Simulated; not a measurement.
# B: structure types compared, part 4 of 4

2 trial structures of B are relaxed, then compared.

DFT PBE, scalar-relativistic, plane waves, PAW. Earlier steps stand in the parts before.

## (8) Full relaxation (candidate B)

input.yaml reads:

```yaml
crystal:
  lattice:
    - [1.1775241716, 0.6798438974, 1.315282754]
    - [-1.1775241716, 0.6798438974, 1.315282754]
    - [0.0, -1.3596877949, 1.315282754]
  atoms:
    - { symbol: B, position: [0.0, 0.0, 0.0] }
basis:
  ecutwfc: 420
kpoints:
  mp_grid: { grid: [24, 24, 24] }
hamiltonian:
  xc: pbe
scf:
  occupations: { method: gaussian, width: 0.1 }
output:
  forces: true
  stress: true
  eigenvalues: true
relax:
  adjacent_minimum: "off"
  f_tol: 0.01
  max_steps: 80
  cell: { stress_tol: 0.05 }
```

Log:

```text
Warning: RAYON_NUM_THREADS=1 ignored (pool sized by the plan → 1); use --threads N
Engine: dft, aarch64-unknown-linux-gnu
Pseudopotentials: kind: paw
Pseudopotential: B, paw, valence charge 3, recommended cutoff 420 eV (normal), B.paw
Functional definition: PBE
  parameter kappa = 0.804
  parameter beta = 0.06672455060314922
  exchange = pbe_x(kappa = kappa, mu = beta*pi^2/3)
  correlation = pbe_c(beta = beta)
Crystal: 1 atoms, lattice volume = 6.318 Å³
Basis set: ecut = 420 eV, 125 PW (Γ), exchange–correlation on 30×30×30 points (8 copies of the dense FFT grid, shifted against one another)
Bands: 6, of which v1, the nominal top of the filled ones, is band 2 counted from 1 (1 counted from 0)
Symmetry: 12 space group operations
Space group: R-3m (ITA 166), of the structure as read, at distance tolerance 1.8e-5 Å
k-points: 1313 of 13824
Non-local potential: B, projectors of the file, l = 0: 2, l = 1: 2, l = 2: 1
PAW form: soft (Blöchl's): semilocal exchange-correlation on the pseudo side does not see the compensation charge
PAW one-centre angular grid: B, 110 points (default); XC on 64 Gauss nodes
Initial density: superposition of atomic densities (neutral atoms: chi_scale 0, normalization atom), corrected by the library's trained network
Initial wavefunctions: pseudopotential atomic-orbital guess
Functional: x = pbe(κ = 0.804, μ = 0.2195149727645171), c = pbe(β = 0.06672455060314922)
SCF iter   1: F=—  HF=-154.879541 eV  |F-HF|=—  |Δ(HF+E_count)|=         —  Δρ=3.30e-3  dr2=3.42e-4  ethr=1.77e-3  ⟨swp⟩=4.5  Hψ=59172  notcnv=0
preconditioner: auto → none  [metal: Δε(μ)=0.023 eV  Ē_g=23.830 eV  σ=0.100 eV  W_gap=0.13  n_scr=0 (ndim 8)  ℏωp=25.6 eV  f_vac=0.000  D(μ)=0.20/eV (n_scr^D=0)]
SCF iter   2: F=—  HF=-154.879596 eV  |F-HF|=—  |Δ(HF+E_count)|=   5.42e-5  Δρ=1.59e-3  dr2=7.11e-5  ethr=1.14e-5  ⟨swp⟩=1.0  Hψ=18382  notcnv=0
SCF iter   3: F=—  HF=-154.879650 eV  |F-HF|=—  |Δ(HF+E_count)|=   5.40e-5  Δρ=1.35e-4  dr2=4.69e-7  ethr=2.37e-6  ⟨swp⟩=2.0  Hψ=9052  notcnv=0
iter 4 did not close the SCF: its close was put off for the readings that it lacked (scf_convergence_deferred on its scf_iter line)
SCF iter   4: F=-154.879650 eV  HF=-154.879650 eV  |F-HF|=1.08e-9  |Δ(HF+E_count)|=   4.52e-7  Δρ=9.32e-6  dr2=1.71e-9  ethr=1.56e-8  ⟨swp⟩=2.0  Hψ=9164  notcnv=0
iter 5 did not close the SCF: its close was put off for the readings that it lacked (scf_convergence_deferred on its scf_iter line)
SCF iter   5: F=-154.879650 eV  HF=-154.879650 eV  |F-HF|=4.83e-13  |Δ(HF+E_count)|=   1.18e-9  Δρ=2.83e-7  dr2=2.25e-12  ethr=5.68e-11  ⟨swp⟩=1.6  Hψ=7998  notcnv=0
SCF iter   6: F=-154.879650 eV  HF=-154.879650 eV  |F-HF|=5.68e-14  |Δ(HF+E_count)|=  5.97e-13  Δρ=6.63e-8  dr2=1.81e-13  ethr=1.00e-12  ⟨swp⟩=2.0  Hψ=25556  notcnv=0
SCF 1 converged in 6 iterations: F = -154.879650 eV  dr2 = 1.81e-13
relax step   1: F+E_penalty+E_count = -154.87965017 eV  Δ(F+E_penalty+E_count) = +0.000e0 eV  max|allowed force component| = 0.000e0 eV/Å  Δτ_max = 0.0000 Å  P = +0.862 GPa  Ω = 6.318 Å³  (6 SCF iters, dr2 threshold 1.00e-7 eV, accepted)
Crystal: 1 atoms, lattice volume = 6.341 Å³
Initial density: handed on by an earlier stage of this run
Initial wavefunctions: those handed on with the density
iter 1 solved again at ethr=1.80e-7 eV; its pass at ethr=3.10e-3 eV (dr2=5.40e-6 eV) is discarded
SCF iter   1: F=—  HF=-154.880608 eV  |F-HF|=—  |Δ(HF+E_count)|=         —  Δρ=4.39e-4  dr2=4.45e-6  ethr=1.80e-7  ⟨swp⟩=2.0  Hψ=74552  notcnv=0
preconditioner: auto → none  [metal: Δε(μ)=0.010 eV  Ē_g=23.787 eV  σ=0.100 eV  W_gap=0.05  n_scr=0 (ndim 8)  ℏωp=25.5 eV  f_vac=0.000  D(μ)=0.22/eV (n_scr^D=0)]
SCF iter   2: F=—  HF=-154.880612 eV  |F-HF|=—  |Δ(HF+E_count)|=   4.32e-6  Δρ=2.21e-4  dr2=1.11e-6  ethr=1.48e-7  ⟨swp⟩=1.0  Hψ=7878  notcnv=0
SCF iter   3: F=-154.880613 eV  HF=-154.880613 eV  |F-HF|=5.81e-11  |Δ(HF+E_count)|=   3.46e-7  Δρ=2.22e-6  dr2=1.00e-10  ethr=3.33e-9  ⟨swp⟩=2.9  Hψ=23158  notcnv=0
SCF 2 converged in 3 iterations: F = -154.880613 eV  dr2 = 1.00e-10
relax step   2: F+E_penalty+E_count = -154.88061266 eV  Δ(F+E_penalty+E_count) = -9.625e-4 eV  max|allowed force component| = 0.000e0 eV/Å  Δτ_max = 0.0000 Å  P = +0.754 GPa  Ω = 6.341 Å³  energy of the carried Pulay correction = -6.790e-5 eV  (3 SCF iters, dr2 threshold 1.00e-7 eV, accepted)
Crystal: 1 atoms, lattice volume = 6.372 Å³
iter 1 solved again at ethr=1.82e-7 eV; its pass at ethr=3.10e-3 eV (dr2=5.47e-6 eV) is discarded
SCF iter   1: F=—  HF=-154.880690 eV  |F-HF|=—  |Δ(HF+E_count)|=         —  Δρ=3.86e-4  dr2=5.07e-6  ethr=1.82e-7  ⟨swp⟩=2.1  Hψ=71371  notcnv=0
preconditioner: auto → none  [metal: Δε(μ)=0.016 eV  Ē_g=23.716 eV  σ=0.100 eV  W_gap=0.09  n_scr=0 (ndim 8)  ℏωp=25.5 eV  f_vac=0.000  D(μ)=0.24/eV (n_scr^D=0)]
SCF iter   2: F=—  HF=-154.880693 eV  |F-HF|=—  |Δ(HF+E_count)|=   2.79e-6  Δρ=1.83e-4  dr2=1.09e-6  ethr=1.69e-7  ⟨swp⟩=1.0  Hψ=7878  notcnv=0
SCF iter   3: F=-154.880693 eV  HF=-154.880693 eV  |F-HF|=2.44e-10  |Δ(HF+E_count)|=   1.40e-7  Δρ=5.54e-6  dr2=6.33e-10  ethr=3.33e-9  ⟨swp⟩=3.0  Hψ=23566  notcnv=0
SCF 3 converged in 3 iterations: F = -154.880693 eV  dr2 = 6.33e-10
relax step   3: F+E_penalty+E_count = -154.88069306 eV  Δ(F+E_penalty+E_count) = -8.040e-5 eV  max|allowed force component| = 0.000e0 eV/Å  Δτ_max = 0.0000 Å  P = -0.084 GPa  Ω = 6.372 Å³  energy of the carried Pulay correction = -1.460e-4 eV  (3 SCF iters, dr2 threshold 1.00e-7 eV, accepted)
Crystal: 1 atoms, lattice volume = 6.370 Å³
iter 1 solved again at ethr=1.50e-9 eV; its pass at ethr=3.10e-3 eV (dr2=4.51e-8 eV) is discarded
SCF iter   1: F=—  HF=-154.880694 eV  |F-HF|=—  |Δ(HF+E_count)|=         —  Δρ=3.76e-5  dr2=4.40e-8  ethr=1.50e-9  ⟨swp⟩=2.1  Hψ=70954  notcnv=0
preconditioner: auto → none  [metal: Δε(μ)=0.017 eV  Ē_g=23.720 eV  σ=0.100 eV  W_gap=0.09  n_scr=0 (ndim 8)  ℏωp=25.5 eV  f_vac=0.000  D(μ)=0.24/eV (n_scr^D=0)]
SCF iter   2: F=-154.880698 eV  HF=-154.880698 eV  |F-HF|=4.89e-11  |Δ(HF+E_count)|=   3.47e-6  Δρ=1.82e-5  dr2=9.61e-9  ethr=1.47e-9  ⟨swp⟩=3.0  Hψ=15924  notcnv=0
SCF 4 converged in 2 iterations: F = -154.880698 eV  dr2 = 9.61e-9
relax step   4: F+E_penalty+E_count = -154.88069784 eV  Δ(F+E_penalty+E_count) = -4.780e-6 eV  max|allowed force component| = 0.000e0 eV/Å  Δτ_max = 0.0000 Å  P = +0.019 GPa  Ω = 6.370 Å³  energy of the carried Pulay correction = -1.432e-4 eV  (2 SCF iters, dr2 threshold 1.00e-7 eV, accepted)
Initial wavefunctions: pseudopotential atomic-orbital guess (no wavefunctions were taken with the density)
iter 1 solved again at ethr=2.60e-8 eV; its pass at ethr=3.10e-3 eV (dr2=7.80e-7 eV) is discarded
SCF iter   1: F=—  HF=-154.880852 eV  |F-HF|=—  |Δ(HF+E_count)|=         —  Δρ=5.53e-5  dr2=2.67e-8  ethr=2.60e-8  ⟨swp⟩=2.2  Hψ=79884  notcnv=0
SCF iter   2: F=—  HF=-154.880856 eV  |F-HF|=—  |Δ(HF+E_count)|=   3.54e-6  Δρ=2.81e-5  dr2=6.36e-9  ethr=8.90e-10  ⟨swp⟩=1.9  Hψ=9599  notcnv=0
SCF iter   3: F=—  HF=-154.880856 eV  |F-HF|=—  |Δ(HF+E_count)|=   2.91e-8  Δρ=1.12e-6  dr2=1.55e-11  ethr=2.12e-10  ⟨swp⟩=2.0  Hψ=9818  notcnv=0
SCF iter   4: F=-154.880856 eV  HF=-154.880856 eV  |F-HF|=8.53e-14  |Δ(HF+E_count)|=  3.64e-11  Δρ=3.06e-8  dr2=1.84e-14  ethr=1.00e-12  ⟨swp⟩=4.8  Hψ=19055  notcnv=0
SCF 5 converged in 4 iterations: F = -154.880856 eV  dr2 = 1.84e-14
relax step   5: F+E_penalty+E_count = -154.88085604 eV  Δ(F+E_penalty+E_count) = -1.582e-4 eV  max|allowed force component| = 0.000e0 eV/Å  Δτ_max = 0.0000 Å  P = +0.036 GPa  Ω = 6.370 Å³  stress off target by 6.01e-2 GPa  SCF on the basis re-selected at this cell (its energy is not comparable with the rows above)  (4 SCF iters)
basis re-selected at this cell: Δ(F+E_penalty+E_count) = -1.582e-4 eV, ΔP = +0.016 GPa vs the last step (what re-selecting the basis moved, of the pressure what is left beyond the Pulay correction that the steps carried, after the strain that the cell walked since its last selection, with what the two solves' SCF thresholds leave and, on support functions, any second-order correction that the steps lacked; it is no measure of the basis error at this ecutwfc). This SCF's stress stands 6.01e-2 GPa from its target on what of the cell is left free (relax.cell.stress_tol is 5.00e-2 GPa) and its largest allowed force component is 0.00e0 eV/Å (relax.f_tol is 1.00e-2 eV/Å): not within both, so this SCF does not close the relaxation
iter 1 solved again at ethr=5.56e-10 eV; its pass at ethr=3.10e-3 eV (dr2=1.67e-8 eV) is discarded
SCF iter   1: F=—  HF=-154.880850 eV  |F-HF|=—  |Δ(HF+E_count)|=         —  Δρ=2.27e-5  dr2=1.50e-8  ethr=5.56e-10  ⟨swp⟩=2.1  Hψ=70949  notcnv=0
preconditioner: auto → none  [metal: Δε(μ)=0.009 eV  Ē_g=23.717 eV  σ=0.100 eV  W_gap=0.05  n_scr=0 (ndim 8)  ℏωp=25.5 eV  f_vac=0.000  D(μ)=0.24/eV (n_scr^D=0)]
SCF iter   2: F=-154.880853 eV  HF=-154.880853 eV  |F-HF|=1.45e-10  |Δ(HF+E_count)|=   3.46e-6  Δρ=1.10e-5  dr2=3.44e-9  ethr=3.01e-10  ⟨swp⟩=2.0  Hψ=21638  notcnv=0
SCF 6 converged in 2 iterations: F = -154.880853 eV  dr2 = 3.44e-9
relax step   6: F+E_penalty+E_count = -154.88085300 eV  Δ(F+E_penalty+E_count) = +3.037e-6 eV  max|allowed force component| = 0.000e0 eV/Å  Δτ_max = 0.0000 Å  P = +0.005 GPa  Ω = 6.372 Å³  energy of the carried Pulay correction = -3.573e-6 eV  (2 SCF iters, dr2 threshold 9.04e-9 eV, accepted)
iter 1 solved again at ethr=1.98e-8 eV; its pass at ethr=3.10e-3 eV (dr2=5.95e-7 eV) is discarded
SCF iter   1: F=—  HF=-154.880852 eV  |F-HF|=—  |Δ(HF+E_count)|=         —  Δρ=1.11e-5  dr2=3.44e-9  ethr=1.98e-8  ⟨swp⟩=2.4  Hψ=80376  notcnv=0
SCF iter   2: F=—  HF=-154.880856 eV  |F-HF|=—  |Δ(HF+E_count)|=   3.47e-6  Δρ=5.36e-6  dr2=7.79e-10  ethr=1.15e-10  ⟨swp⟩=1.3  Hψ=8390  notcnv=0
SCF iter   3: F=-154.880856 eV  HF=-154.880856 eV  |F-HF|=2.84e-13  |Δ(HF+E_count)|=  3.22e-11  Δρ=1.51e-7  dr2=4.53e-13  ethr=1.00e-12  ⟨swp⟩=4.0  Hψ=25495  notcnv=0
SCF 7 converged in 3 iterations: F = -154.880856 eV  dr2 = 4.53e-13
relax step   7: F+E_penalty+E_count = -154.88085563 eV  Δ(F+E_penalty+E_count) = -2.627e-6 eV  max|allowed force component| = 0.000e0 eV/Å  Δτ_max = 0.0000 Å  P = +0.005 GPa  Ω = 6.372 Å³  stress off target by 7.64e-3 GPa  SCF on the basis re-selected at this cell (its energy is not comparable with the rows above)  (3 SCF iters)
basis re-selected at this cell: Δ(F+E_penalty+E_count) = -2.627e-6 eV, ΔP = -0.000 GPa vs the last step (what re-selecting the basis moved, of the pressure what is left beyond the Pulay correction that the steps carried, after the strain that the cell walked since its last selection, with what the two solves' SCF thresholds leave and, on support functions, any second-order correction that the steps lacked; it is no measure of the basis error at this ecutwfc). This SCF's stress stands 7.64e-3 GPa from its target on what of the cell is left free (relax.cell.stress_tol is 5.00e-2 GPa) and its largest allowed force component is 0.00e0 eV/Å (relax.f_tol is 1.00e-2 eV/Å): within both
SCF converged after 3 iterations
Free energy (F): -154.880856 eV
Harris-Foulkes:  -154.880856 eV  (|F-HF|=2.84e-13)
Internal energy: -154.879649 eV  (E = F + TS)
E sigma→0 (E₀):  -154.880252 eV
Entropy (-TS):   -0.001207 eV (-1.207 meV/atom)
Fermi energy:    12.119640 eV
--- Per-component energies (eV) ---
  E_band       = 15.567233
  E_kinetic    = 47.672042
  E_local      = -4.911356  (includes V_loc(G=0)·N_el)
  E_nonlocal   = 11.900262
  E_hartree    = 0.798377
  E_xc         = -32.092582
  E_vxc        = -38.139763  (∫ρ·V_xc dr)
  E_paw        = -78.467913  (= ΣΔE_a)
  E_vpaw       = -2.550703  (= ΣTr[D̂ρ^β])
  E_aug_tail   = -0.000003  (compensation charges beyond the density's cutoff)
  E_ewald      = -99.778475
  E_smearing   = -0.001207  (= −TS)
  E_closure    = 0.000000  (closes the sum)
  Σ components = -154.880856   (vs F -154.880856, Δ=0.00e0)
--- Forces (eV/Å), atoms counted from 1 ---
  atom   1  B     -0.00000000     0.00000000     0.00000000
  max |Σ_I F_I| component: 5.14e-34 eV/Å
--- Stress (GPa, compression-positive) ---
        0.007636       0.000000       0.000000
        0.000000       0.007636       0.000000
        0.000000       0.000000       0.000857
  P = ⅓ Tr σ = 0.0054 GPa (0.054 kbar)
--- Band table (eV; the first three rows and the last of 1313) ---
  k-point 0: bands = ["-5.0918", "25.2994", "25.2994", "28.1629", "37.5199", "37.5199"]
  k-point 1: bands = ["-5.0285", "24.9109", "25.3197", "27.9115", "37.6142", "38.2252"]
  k-point 2: bands = ["-4.8387", "23.6784", "25.3815", "27.6008", "37.8924", "39.9480"]
  k-point 1312: bands = ["8.8793", "17.9846", "18.4212", "18.4212", "32.6686", "32.6686"]
--- Relaxed structure (5 steps of the walk, 5 accepted, 2 SCFs on fresh bases) ---
  F+E_penalty+E_count = -154.88085563 eV   max|allowed force component| = 0.000e0 eV/Å   (the final SCF, on the basis selected at the relaxed cell)
  cell:  # Å, volume = 6.3718 Å³
    - [1.1874208665388784, 0.6855577569210696, 1.3045458450226175]
    - [-1.1874208665388784, 0.6855577569210696, 1.3045458450226175]
    - [-2.0789788076227515e-32, -1.3711155138917308, 1.3045458449965561]
  atoms:
    - { symbol: B, position: [0.0, 0.0, 0.0] }
```

Wall time 45 s (1 thread of an Arm CPU, shared host); peak memory 0.37 GiB.

The steps of the relaxation:

| step | energy from step 1 (eV/cell) | largest force component (eV/Å) | pressure (GPa) | volume (Å³) |
| --- | --- | --- | --- | --- |
| 1 | 0.0000 | 0.0000 | 0.86 | 6.32 |
| 2 | -0.0010 | 0.0000 | 0.75 | 6.34 |
| 3 | -0.0010 | 0.0000 | -0.08 | 6.37 |
| 4 | -0.0010 | 0.0000 | 0.02 | 6.37 |
| 5 | -0.0012 | 0.0000 | 0.04 | 6.37 |
| 6 | -0.0012 | 0.0000 | 0.01 | 6.37 |
| 7 | -0.0012 | 0.0000 | 0.01 | 6.37 |

Step 1 is the start. Steps 5, 7 each repeat the geometry before them on a plane-wave basis chosen anew, so the energy can jump there without any move.

Lengths and angles in the start's conventional setting:

|  | before | after | change |
| --- | --- | --- | --- |
| a (Å) | 2.355 | 2.375 | +0.8 % |
| b (Å) | 2.355 | 2.375 | +0.8 % |
| c (Å) | 3.946 | 3.914 | -0.8 % |
| volume (Å³/atom) | 6.32 | 6.37 | +0.9 % |
| shortest distance (Å) | 1.892 | 1.893 | 0.0 % |
| space group (0.01 Å) | R-3m | R-3m | same |

The run keeps the 12 symmetry operations of the start, so it could not have lowered the symmetry.

## (9) Results

This closing draws on all 4 parts.

```
candidate                                start  space group at the end  atoms  volume (Å³/atom)  energy above the lowest (meV/atom)  gap on the mesh (eV)
        B   alpha-mercury type (R-3m, No. 166)                    R-3m      1              6.37                                 0.0                  0.00
        A  indium (bct) type (I4/mmm, No. 139)                  I4/mmm      1              5.89                               322.4                  0.00
```

In words: The lowest is B, in R-3m; A follows 322 meV/atom higher. Other structures, not tried here, may lie lower.
